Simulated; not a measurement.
# CH6BNS: the cost of one run

Method: PBE0-D4, def2-SVP first, then def2-TZVP; program: unnamed code, Gaussian basis.

114 further runs of the same task are left out: 114 set aside as unsound or not needed.

## (1) Starting geometry

The guess: 10 atoms, charge 0, spin multiplicity 1.

Atoms are counted from 1 here; the program's logs count them from 0.

Bond lengths: B1–N2 1.546 Å, B1–S4 1.726 Å, B1–H6 1.164 Å, N2–C3 1.461 Å, N2–H7 1.018 Å, C3–H8 1.090 Å, C3–H9 1.088 Å, C3–H10 1.093 Å. Angles: N2–B1–S4 101.9°, N2–B1–H6 124.4°, S4–B1–H6 133.7°, B1–N2–C3 119.9°, B1–N2–H7 114.2°, C3–N2–H7 109.4°, N2–C3–H8 110.5°, N2–C3–H9 108.5°, N2–C3–H10 111.7°, H8–C3–H9 108.8°, H8–C3–H10 108.9°, H9–C3–H10 108.4°.

Coordinates:

```csv
atom,x (Å),y (Å),z (Å)
B1,-0.3669,-0.0921,1.3694
N2,-0.0601,0.4980,-0.0264
C3,0.0524,-0.3868,-1.1837
S4,1.0290,0.3779,2.2685
H5,1.0298,0.8558,0.6430
H6,-1.3263,-0.6973,1.6308
H7,-0.6291,1.3054,-0.2716
H8,0.4655,0.1518,-2.0362
H9,0.7217,-1.2061,-0.9280
H10,-0.9160,-0.8067,-1.4658
```

Distances that are to change: N2–H5 1.33 Å, B1–N2 1.55 Å, S4–H5 1.69 Å.

## (2) Relaxing the guess with the reacting distances held

Input file hold/in.yaml:

```yaml
crystal:
  periodic: [false, false, false]
  atoms:
    - {symbol: B, position_ang: [-0.366900, -0.092100, 1.369400]}
    - {symbol: N, position_ang: [-0.060100, 0.498000, -0.026400]}
    - {symbol: C, position_ang: [0.052400, -0.386800, -1.183700]}
    - {symbol: S, position_ang: [1.029000, 0.377900, 2.268500]}
    - {symbol: H, position_ang: [1.029800, 0.855800, 0.643000]}
    - {symbol: H, position_ang: [-1.326300, -0.697300, 1.630800]}
    - {symbol: H, position_ang: [-0.629100, 1.305400, -0.271600]}
    - {symbol: H, position_ang: [0.465500, 0.151800, -2.036200]}
    - {symbol: H, position_ang: [0.721700, -1.206100, -0.928000]}
    - {symbol: H, position_ang: [-0.916000, -0.806700, -1.465800]}
basis:
  gaussian: {orbitals: def2-SVP}
hamiltonian: {xc: pbe0, dispersion: d4}
relax: {f_tol: 0.04, max_steps: 150, escape_saddle: false, constraints: [{distance: [1, 4]}, {distance: [0, 1]}, {distance: [3, 4]}]}
```

On the command line:

```
dft run in.yaml --threads 4 --pin off --events-out ev --progress --plain --max-ram 9574MiB
```

**Question.** How long does this run take on 4 threads of AMD EPYC, shared host, and how much memory does it need?

About 21 s, with a peak of 0.19 GiB.
